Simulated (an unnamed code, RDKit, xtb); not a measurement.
**C5H9F3: which of the isomers drawn lies lowest?**

A sample of isomers of C5H9F3 is drawn. Aim: find which of them has the lowest free energy at 298.15 K, then its properties. The sample is small against all isomers, and the most stable one of this formula need not be in it.

Plan: many cheap relaxations first (GFN2-xTB), then density-functional screening, relaxation at PBE-D3(BJ)/def2-SVP, vibrations (at GFN2-xTB) and a final energy. The numbers are computed, not measured.

## Step 1: Candidates

Isomers were taken from a list of plausible structures; this is a sample, not all of them. That gives 14 candidates.

```tsv
label	SMILES	spin
c045	CC(C)(C)C(F)(F)F	singlet
c089	CC[C@H](CF)C(F)F	singlet
c119	CC(F)(F)CCCF	singlet
c124	CC(C)CC(F)(F)F	singlet
c140	CC(C)(CF)C(F)F	singlet
c237	CCC(F)(CF)CF	singlet
c280	C[C@H](CF)CC(F)F	singlet
c290	CCCCC(F)(F)F	singlet
c598	C[C@H](F)CC(C)(F)F	singlet
c615	FCCC[C@H](F)CF	singlet
c654	C[C@@H](CF)[C@@H](F)CF	singlet
c680	CC(C)(F)CC(F)F	singlet
c860	FCCCCC(F)F	singlet
c872	C[C@H](F)C(CF)CF	singlet
```

Candidates are built by distance geometry, with a force field where one applies, in up to four conformers (letters a to d).

## Step 2: Cheap relaxation of all starts

All 51 starts are relaxed the same way. One of them, c280a (taken from a list of plausible isomers, embedded by distance geometry and MMFF94), in full:

start.xyz reads:

```xyz
17
c280a
C     -2.020074     0.091612    -0.552370
C     -0.770654    -0.182297     0.274113
C     -0.009473     1.137165     0.433770
C      0.058628    -1.215792    -0.462728
C      1.407987    -1.460272     0.164185
F      0.524684     1.576817    -0.752988
F      1.230807    -1.759659     1.454344
F      1.977213    -2.543021    -0.393649
H     -1.840531     0.515843    -1.557371
H     -2.654830     0.838333     0.008628
H     -2.657916    -0.786843    -0.652931
H     -1.076126    -0.486177     1.248943
H      0.805851     1.045574     1.119580
H     -0.658365     1.937541     0.767160
H     -0.488822    -2.132020    -0.477971
H      0.227413    -0.974733    -1.538364
H      2.094561    -0.611308     0.063688
```

On the command line:

```
$ xtb start.xyz --gfn 2 --opt
```

The program printed (excerpt; [...] marks lines left out):

```text
* xtb version 6.7.1
[...]
          :  # basis functions                  41          :
[...]
          :  # electrons                        50          :
[...]
          :  Hamiltonian                  GFN2-xTB          :
[...]
          :  net charge                          0          :
          :  unpaired electrons                  0          :
[...]
   *** convergence criteria satisfied after 9 iterations ***
[...]
   *** GEOMETRY OPTIMIZATION CONVERGED AFTER 8 ITERATIONS ***
[...]
   *** convergence criteria satisfied after 3 iterations ***
[...]
         ::                     SUMMARY                     ::
         :::::::::::::::::::::::::::::::::::::::::::::::::::::
         :: total energy             -29.506303771475 Eh    ::
         :: gradient norm              0.000544303416 Eh/a0 ::
         :: HOMO-LUMO gap             12.241156670331 eV    ::
         ::.................................................::
         :: SCC energy               -29.736332679034 Eh    ::
         :: -> isotropic ES            0.042623593586 Eh    ::
         :: -> anisotropic ES          0.000649302914 Eh    ::
         :: -> anisotropic XC         -0.008287254276 Eh    ::
         :: -> dispersion             -0.009920088886 Eh    ::
         :: repulsion energy           0.230028907559 Eh    ::
         :: add. restraining           0.000000000000 Eh    ::
         :: total charge              -0.000000000000 e     ::
         :::::::::::::::::::::::::::::::::::::::::::::::::::::
[...]
        25        2.0000           -0.4515501             -12.2873 (HOMO)
        26                         -0.0016959              -0.0461 (LUMO)
[...]
     #   Z          covCN         q      C6AA      α(0)
     1   6          3.757    -0.115    22.745     6.800
     2   6          3.850    -0.019    20.874     6.498
     3   6          3.611     0.099    19.426     6.364
     4   6          3.807    -0.078    21.980     6.674
     5   6          3.467     0.303    17.758     6.329
     6   9          0.784    -0.257    11.839     4.064
     7   9          0.786    -0.234    11.593     4.022
     8   9          0.787    -0.229    11.535     4.012
     9   1          0.925     0.057     2.234     2.337
    10   1          0.925     0.047     2.362     2.403
    11   1          0.925     0.048     2.346     2.395
    12   1          0.924     0.054     2.266     2.354
    13   1          0.924     0.050     2.316     2.380
    14   1          0.924     0.060     2.200     2.320
[...]
     #   Z sym  total        # sym  WBO       # sym  WBO       # sym  WBO
 ---------------------------------------------------------------------------
     1   6      3.993 --     2      1.008    11      0.985    10      0.985
                             9      0.985
     2   6      3.993 --     1      1.008     4      0.994     3      0.992
                            12      0.965
     3   6      3.900 --     2      0.992    13      0.971    14      0.970
                             6      0.937
     4   6      3.987 --     2      0.994     5      0.984    15      0.970
                            16      0.969
     5   6      3.843 --     4      0.984    17      0.950     8      0.947
                             7      0.941
     6   9      0.996 --     3      0.937
     7   9      1.034 --     5      0.941
     8   9      1.038 --     5      0.947
[...]
molecular dipole:
                 x           y           z       tot (Debye)
 q only:       -0.964       0.491       0.046
   full:       -0.931       0.593       0.127       2.824
molecular quadrupole (traceless):
[...]
          | TOTAL ENERGY              -29.506303771475 Eh   |
          | GRADIENT NORM               0.000544303416 Eh/α |
          | HOMO-LUMO GAP              12.241156670331 eV   |
           -------------------------------------------------
[...]
```

## Step 3: Distinct minima at GFN2-xTB

51 of the 51 relaxations converged; 1 ended on a minimum already found. 50 distinct structures remain, the lowest 22 here:

```tsv
label	start	SMILES after	spin	energy (kcal/mol)
c045a	drawn	CC(C)(C)C(F)(F)F	singlet	0.0
c124a	drawn	CC(C)CC(F)(F)F	singlet	3.4
c290a	drawn	CCCCC(F)(F)F	singlet	4.3
c290b	drawn	CCCCC(F)(F)F	singlet	4.6
c124b	drawn	CC(C)CC(F)(F)F	singlet	4.7
c290c	drawn	CCCCC(F)(F)F	singlet	5.0
c598a	drawn	C[C@H](F)CC(C)(F)F	singlet	5.1
c290d	drawn	CCCCC(F)(F)F	singlet	5.4
c598b	drawn	C[C@H](F)CC(C)(F)F	singlet	5.7
c598c	drawn	C[C@H](F)CC(C)(F)F	singlet	6.2
c598d	drawn	C[C@H](F)CC(C)(F)F	singlet	6.6
c680d	drawn	CC(C)(F)CC(F)F	singlet	6.8
c119b	drawn	CC(F)(F)CCCF	singlet	7.1
c119c	drawn	CC(F)(F)CCCF	singlet	7.4
c119a	drawn	CC(F)(F)CCCF	singlet	7.7
c119d	drawn	CC(F)(F)CCCF	singlet	7.9
c680c	drawn	CC(C)(F)CC(F)F	singlet	8.0
c680b	drawn	CC(C)(F)CC(F)F	singlet	8.4
c140a	drawn	CC(C)(CF)C(F)F	singlet	8.6
c140b	drawn	CC(C)(CF)C(F)F	singlet	8.7
c140c	drawn	CC(C)(CF)C(F)F	singlet	9.9
c280a	drawn	C[C@H](CF)CC(F)F	singlet	10.9
```

## Step 4: Screening with a density functional

A choice of the minima (the low ones first, few conformers of a pattern, up to a cap) and the lowest that fell apart get a single point at r2SCAN-D4/def2-SVP on the tight-binding geometry, and one at HF/STO-3G for comparison. The lowest singlets are also tried as triplets at the same geometry (label ending in t). Within 30 kcal/mol but not screened, among others: c290c, c290d, c598c, c598d, c119a, c119d, c680b, c140c, c280c, c140d and 24 more. The first, c045a:

input.yaml reads:

```yaml
crystal:
  periodic: [false, false, false]
  atoms:
    - {symbol: C, position_ang: [-0.610111, -0.106915, -1.542307]}
    - {symbol: C, position_ang: [-0.231597, -0.233321, -0.064949]}
    - {symbol: C, position_ang: [-1.262190, 0.468877, 0.821641]}
    - {symbol: C, position_ang: [1.171392, 0.323440, 0.186251]}
    - {symbol: C, position_ang: [-0.225293, -1.720832, 0.299463]}
    - {symbol: F, position_ang: [-1.420391, -2.305168, 0.112298]}
    - {symbol: F, position_ang: [0.097580, -1.936949, 1.586016]}
    - {symbol: F, position_ang: [0.653649, -2.429071, -0.428873]}
    - {symbol: H, position_ang: [-0.624996, 0.941939, -1.825797]}
    - {symbol: H, position_ang: [-1.595449, -0.530653, -1.722923]}
    - {symbol: H, position_ang: [0.111456, -0.626774, -2.168655]}
    - {symbol: H, position_ang: [-2.254111, 0.052775, 0.660698]}
    - {symbol: H, position_ang: [-1.286459, 1.528494, 0.583011]}
    - {symbol: H, position_ang: [-1.004826, 0.354551, 1.872221]}
    - {symbol: H, position_ang: [1.905660, -0.196759, -0.424827]}
    - {symbol: H, position_ang: [1.194484, 1.380005, -0.066033]}
    - {symbol: H, position_ang: [1.446991, 0.208942, 1.232261]}
basis:
  gaussian:
    orbitals: def2-SVP
scf:
  lower_state_search: "off"
hamiltonian:
  xc: {name: r2SCAN}
  dispersion: d4
```

On the command line:

```
$ dft run input.yaml --threads 4 --pin off --max-ram 7830MiB --events-out events.jsonl --progress --plain --runs-dir runs
```

The program printed (excerpt; [...] marks lines left out):

```text
Warning: RAYON_NUM_THREADS=4 ignored (pool sized by the plan → 4); use --threads N
Functional definition: r2SCAN
  name "r2SCAN"
[...]
1756 factors; their error is unknown
[...]
mean field -13466.65471853 eV, -494.8904328797 hartree, gradient 1.0e-5 eV, S^2 0.000000; 0 other end points of the search recorded, 0 dependent functions left out
reference -13466.65472783 eV, -494.8904332214 hartree; 33, 33 occupied and 124, 124 virtual orbitals, 1756 factors
Total energy: -13466.75670059 eV, -494.8941806512 hartree
Checks for a lower state left out: stability, starts, cluster_reference, orbital_swaps, neighbouring_geometries, increment
```

Run time: 2.4 s. Hardware: 4 threads of Arm Neoverse V1, shared host; peak memory 0.22 GiB.

Relative energies in kcal/mol, each column from its lowest structure that stays in one piece:

```tsv
label	SMILES	spin	GFN2-xTB	HF/STO-3G	r2SCAN-D4/def2-SVP
c045a	CC(C)(C)C(F)(F)F	singlet	0.0	0.0	0.0
c124a	CC(C)CC(F)(F)F	singlet	3.4	1.6	3.7
c290a	CCCCC(F)(F)F	singlet	4.3	0.7	4.2
c124b	CC(C)CC(F)(F)F	singlet	4.7	2.9	4.5
c290b	CCCCC(F)(F)F	singlet	4.6	1.5	4.7
c598a	C[C@H](F)CC(C)(F)F	singlet	5.1	11.3	10.7
c598b	C[C@H](F)CC(C)(F)F	singlet	5.7	11.5	11.8
c680d	CC(C)(F)CC(F)F	singlet	6.8	14.1	14.1
c119b	CC(F)(F)CCCF	singlet	7.1	13.0	15.1
c680c	CC(C)(F)CC(F)F	singlet	8.0	15.7	15.3
c119c	CC(F)(F)CCCF	singlet	7.4	13.9	15.9
c140a	CC(C)(CF)C(F)F	singlet	8.6	17.3	18.4
c140b	CC(C)(CF)C(F)F	singlet	8.7	17.5	19.3
c280a	C[C@H](CF)CC(F)F	singlet	10.9	19.1	21.7
c860a	FCCCCC(F)F	singlet	11.5	19.4	22.6
c280d	C[C@H](CF)CC(F)F	singlet	11.0	18.9	22.8
c290at	CCCCC(F)(F)F	triplet	–	–	217.8
c124at	CC(C)CC(F)(F)F	triplet	–	–	218.5
c045at	CC(C)(C)C(F)(F)F	triplet	–	–	223.3
```

## Step 5: Relaxing the best candidates

6 candidates are relaxed at PBE-D3(BJ)/def2-SVP (chosen among the lowest in one piece, one conformer a pattern). The first, c045a:

input.yaml reads:

```yaml
crystal:
  periodic: [false, false, false]
  atoms:
    - symbol: C
      position_ang: [-0.610111, -0.106915, -1.542307]
    - symbol: C
      position_ang: [-0.231597, -0.233321, -0.064949]
    - symbol: C
      position_ang: [-1.262190, 0.468877, 0.821641]
    - symbol: C
      position_ang: [1.171392, 0.323440, 0.186251]
    - symbol: C
      position_ang: [-0.225293, -1.720832, 0.299463]
    - symbol: F
      position_ang: [-1.420391, -2.305168, 0.112298]
    - symbol: F
      position_ang: [0.097580, -1.936949, 1.586016]
    - symbol: F
      position_ang: [0.653649, -2.429071, -0.428873]
    - symbol: H
      position_ang: [-0.624996, 0.941939, -1.825797]
    - symbol: H
      position_ang: [-1.595449, -0.530653, -1.722923]
    - symbol: H
      position_ang: [0.111456, -0.626774, -2.168655]
    - symbol: H
      position_ang: [-2.254111, 0.052775, 0.660698]
    - symbol: H
      position_ang: [-1.286459, 1.528494, 0.583011]
    - symbol: H
      position_ang: [-1.004826, 0.354551, 1.872221]
    - symbol: H
      position_ang: [1.905660, -0.196759, -0.424827]
    - symbol: H
      position_ang: [1.194484, 1.380005, -0.066033]
    - symbol: H
      position_ang: [1.446991, 0.208942, 1.232261]
basis:
  gaussian: {orbitals: def2-SVP}
hamiltonian: {xc: {name: PBE}, dispersion: d3bj}
scf: {lower_state_search: off}
relax: {f_tol: 0.006}
```

On the command line:

```
$ dft run input.yaml --threads 4 --pin off --max-ram 7830MiB --events-out events.jsonl --progress --plain --runs-dir runs
```

The program printed (excerpt; [...] marks lines left out):

```text
Warning: RAYON_NUM_THREADS=4 ignored (pool sized by the plan → 4); use --threads N
[...]
Functional definition: PBE
  name "PBE"
[...]
1756 factors; their error is unknown
[...]
mean field -13458.24516250 eV, -494.5813873957 hartree, gradient 2.3e-6 eV, S^2 0.000000; 0 other end points of the search recorded, 0 dependent functions left out
[...]
reference -13458.24519412 eV, -494.5813885575 hartree; 33, 33 occupied and 124, 124 virtual orbitals, 1756 factors
relax step   1: F+E_penalty+E_count = -13458.63906894 eV  Δ(F+E_penalty+E_count) = +0.000e0 eV  max|allowed force component| = 7.852e-1 eV/Å  Δτ_max = 0.0000 Å  (20 SCF iters, accepted)
[...]
relax step   4: F+E_penalty+E_count = -13458.73084672 eV  Δ(F+E_penalty+E_count) = -1.349e-3 eV  max|allowed force component| = 7.275e-3 eV/Å  Δτ_max = 0.0067 Å  (20 SCF iters, accepted)
[...]
Atom 8 at    -0.622601     0.959653    -1.832472 Å, force     0.000049    -0.000251     0.000204 eV/Å
Atom 9 at    -1.616475    -0.531787    -1.743279 Å, force    -0.000350     0.000132     0.000371 eV/Å
Atom 10 at     0.116766    -0.634526    -2.196058 Å, force     0.000432    -0.000010     0.000129 eV/Å
Atom 11 at    -2.281952     0.056096     0.667772 Å, force    -0.000063    -0.000166    -0.000446 eV/Å
Atom 12 at    -1.287755     1.547343     0.579072 Å, force     0.000081    -0.000293    -0.000003 eV/Å
Atom 13 at    -1.013552     0.363204     1.899257 Å, force     0.000479     0.000003     0.000023 eV/Å
Atom 14 at     1.933394    -0.195315    -0.432578 Å, force    -0.000199    -0.000103    -0.000384 eV/Å
Atom 15 at     1.195071     1.399381    -0.069158 Å, force    -0.000101    -0.000247     0.000044 eV/Å
Atom 16 at     1.468646     0.215310     1.251212 Å, force    -0.000368    -0.000006     0.000242 eV/Å
Dipole moment:    -0.001848     0.409482    -0.100309 e Å
Checks for a lower state left out: stability, starts, cluster_reference, orbital_swaps, neighbouring_geometries, increment
```

It took 7.8 s on 4 threads of Arm Neoverse V1, shared host; peak memory 0.22 GiB.

Energy change by step (eV): 0.0000, -0.0838, -0.0904, -0.0918, -0.0918.

After the run. Bond lengths: C1–C2 1.539 Å, C2–C3 1.539 Å, C2–C4 1.539 Å, C2–C5 1.538 Å, C5–F6 1.357 Å, C5–F7 1.357 Å, C5–F8 1.357 Å, C1–H9 1.108 Å, C1–H10 1.107 Å, C1–H11 1.107 Å, C3–H12 1.107 Å, C3–H13 1.108 Å, C3–H14 1.107 Å, C4–H15 1.107 Å, C4–H16 1.108 Å, C4–H17 1.107 Å. Some angles: C1–C2–C3 110.4°, C1–C2–C4 110.4°, C1–C2–C5 108.5°, C3–C2–C4 110.4°, C3–C2–C5 108.5°, C4–C2–C5 108.5°, C2–C5–F6 111.9°, C2–C5–F7 111.9°, C2–C5–F8 111.9°, F6–C5–F7 107.0°.

## Step 6: After refinement

```tsv
label	spin	r2SCAN-D4/def2-SVP (kcal/mol)	PBE-D3(BJ)/def2-SVP, relaxed (kcal/mol)	time
c045a	singlet	0.0	0.0	7.8 s
c124a	singlet	3.7	2.2	12 s
c290a	singlet	4.2	2.6	8.7 s
c598a	singlet	10.7	9.4	12 s
c680d	singlet	14.1	12.8	14 s
c119b	singlet	15.1	13.7	10 s
```

c045a: Bond lengths: C1–C2 1.539 Å, C2–C3 1.539 Å, C2–C4 1.539 Å, C2–C5 1.538 Å, C5–F6 1.357 Å, C5–F7 1.357 Å, C5–F8 1.357 Å, C1–H9 1.108 Å, C1–H10 1.107 Å, C1–H11 1.107 Å, C3–H12 1.107 Å, C3–H13 1.108 Å, C3–H14 1.107 Å, C4–H15 1.107 Å, C4–H16 1.108 Å, C4–H17 1.107 Å. Some angles: C1–C2–C3 110.4°, C1–C2–C4 110.4°, C1–C2–C5 108.5°, C3–C2–C4 110.4°, C3–C2–C5 108.5°, C4–C2–C5 108.5°, C2–C5–F6 111.9°, C2–C5–F7 111.9°, C2–C5–F8 111.9°, F6–C5–F7 107.0°.

c124a: Bond lengths: C1–C2 1.534 Å, C2–C3 1.534 Å, C2–C4 1.539 Å, C4–C5 1.516 Å, C5–F6 1.358 Å, C5–F7 1.357 Å, C5–F8 1.359 Å, C1–H9 1.111 Å, C1–H10 1.108 Å, C1–H11 1.109 Å, C2–H12 1.113 Å, C3–H13 1.106 Å, C3–H14 1.109 Å, C3–H15 1.111 Å, C4–H16 1.111 Å, C4–H17 1.109 Å. Some angles: C1–C2–C3 110.9°, C1–C2–C4 109.4°, C3–C2–C4 113.2°, C2–C4–C5 116.1°, C4–C5–F6 111.8°, C4–C5–F7 110.8°, C4–C5–F8 112.9°, F6–C5–F7 107.3°, F6–C5–F8 107.0°, F7–C5–F8 106.8°.

c290a: Bond lengths: C1–C2 1.529 Å, C2–C3 1.531 Å, C3–C4 1.529 Å, C4–C5 1.514 Å, C5–F6 1.358 Å, C5–F7 1.358 Å, C5–F8 1.355 Å, C1–H9 1.108 Å, C1–H10 1.110 Å, C1–H11 1.110 Å, C2–H12 1.113 Å, C2–H13 1.113 Å, C3–H14 1.111 Å, C3–H15 1.111 Å, C4–H16 1.110 Å, C4–H17 1.110 Å. Some angles: C1–C2–C3 113.1°, C2–C3–C4 113.1°, C3–C4–C5 113.6°, C4–C5–F6 111.8°, C4–C5–F7 111.8°, C4–C5–F8 111.4°, F6–C5–F7 107.1°, F6–C5–F8 107.3°, F7–C5–F8 107.3°, C1–C2–H12 109.8°.

c598a: Bond lengths: C1–C2 1.519 Å, C2–C3 1.524 Å, C3–C4 1.528 Å, C4–C5 1.514 Å, C2–F6 1.408 Å, C4–F7 1.387 Å, C4–F8 1.382 Å, C1–H9 1.109 Å, C1–H10 1.107 Å, C1–H11 1.108 Å, C2–H12 1.113 Å, C3–H13 1.109 Å, C3–H14 1.109 Å, C5–H15 1.104 Å, C5–H16 1.107 Å, C5–H17 1.106 Å. Some angles: C1–C2–C3 113.3°, C1–C2–F6 108.2°, C3–C2–F6 109.1°, C2–C3–C4 115.2°, C3–C4–C5 117.3°, C3–C4–F7 108.0°, C3–C4–F8 107.4°, C5–C4–F7 108.8°, C5–C4–F8 108.8°, F7–C4–F8 106.1°.

## Step 7: Are they minima? Harmonic frequencies

The lowest few in one piece go on as finalists (c680d, c119b drop out). In this search the thermal terms come from GFN2-xTB at its own nearest minimum. The first, c045a:

start.xyz reads:

```xyz
17
c045a
C     -0.611308    -0.110613    -1.546513
C     -0.231559    -0.247553    -0.061300
C     -1.266018     0.467565     0.826010
C      1.176281     0.322034     0.188387
C     -0.224934    -1.740983     0.304507
F     -1.439390    -2.315105     0.109418
F      0.103202    -1.941575     1.606307
F      0.667973    -2.440546    -0.441088
H     -0.622601     0.959653    -1.832472
H     -1.616475    -0.531787    -1.743279
H      0.116766    -0.634526    -2.196058
H     -2.281952     0.056096     0.667772
H     -1.287755     1.547343     0.579072
H     -1.013552     0.363204     1.899257
H      1.933394    -0.195315    -0.432578
H      1.195071     1.399381    -0.069158
H      1.468646     0.215310     1.251212
```

On the command line:

```
$ xtb start.xyz --gfn 2 --ohess tight
```

The program printed (excerpt; [...] marks lines left out):

```text
* xtb version 6.7.1
[...]
          :  # basis functions                  41          :
[...]
          :  # electrons                        50          :
[...]
          :  Hamiltonian                  GFN2-xTB          :
[...]
          :  net charge                          0          :
          :  unpaired electrons                  0          :
[...]
   *** convergence criteria satisfied after 10 iterations ***
[...]
   *** GEOMETRY OPTIMIZATION CONVERGED AFTER 5 ITERATIONS ***
[...]
   *** convergence criteria satisfied after 3 iterations ***
[...]
         ::                     SUMMARY                     ::
         :::::::::::::::::::::::::::::::::::::::::::::::::::::
         :: total energy             -29.523733136363 Eh    ::
         :: gradient norm              0.000380076676 Eh/a0 ::
         :: HOMO-LUMO gap             13.056936893400 eV    ::
         ::.................................................::
         :: SCC energy               -29.763681269062 Eh    ::
         :: -> isotropic ES            0.044838277415 Eh    ::
         :: -> anisotropic ES          0.000631585687 Eh    ::
         :: -> anisotropic XC         -0.010504271880 Eh    ::
         :: -> dispersion             -0.010798765867 Eh    ::
         :: repulsion energy           0.239948132699 Eh    ::
         :: add. restraining           0.000000000000 Eh    ::
         :: total charge              -0.000000000000 e     ::
         :::::::::::::::::::::::::::::::::::::::::::::::::::::
[...]
        25        2.0000           -0.4603647             -12.5272 (HOMO)
        26                          0.0194689               0.5298 (LUMO)
[...]
molecular dipole:
                 x           y           z       tot (Debye)
 q only:       -0.006       1.286      -0.315
   full:       -0.006       1.287      -0.315       3.367
molecular quadrupole (traceless):
[...]
          | TOTAL ENERGY              -29.523733136363 Eh   |
          | TOTAL ENTHALPY            -29.379640644375 Eh   |
          | TOTAL FREE ENERGY         -29.421996478641 Eh   |
          | GRADIENT NORM               0.000380073438 Eh/α |
[...]
```

## Step 8: Thermal terms of the finalists

As xtb prints them, at 298.15 K, with its own treatment of low modes:

```tsv
label	SMILES	spin	lowest mode (cm⁻¹)	zero-point (kcal/mol)	G − E (kcal/mol)
c045a	CC(C)(C)C(F)(F)F	singlet	72	84.0	63.8
c124a	CC(C)CC(F)(F)F	singlet	21	84.4	63.2
c290a	CCCCC(F)(F)F	singlet	56	84.6	62.9
c598a	C[C@H](F)CC(C)(F)F	singlet	45	83.8	62.3
```

(Part 1 of 2 ends here.)
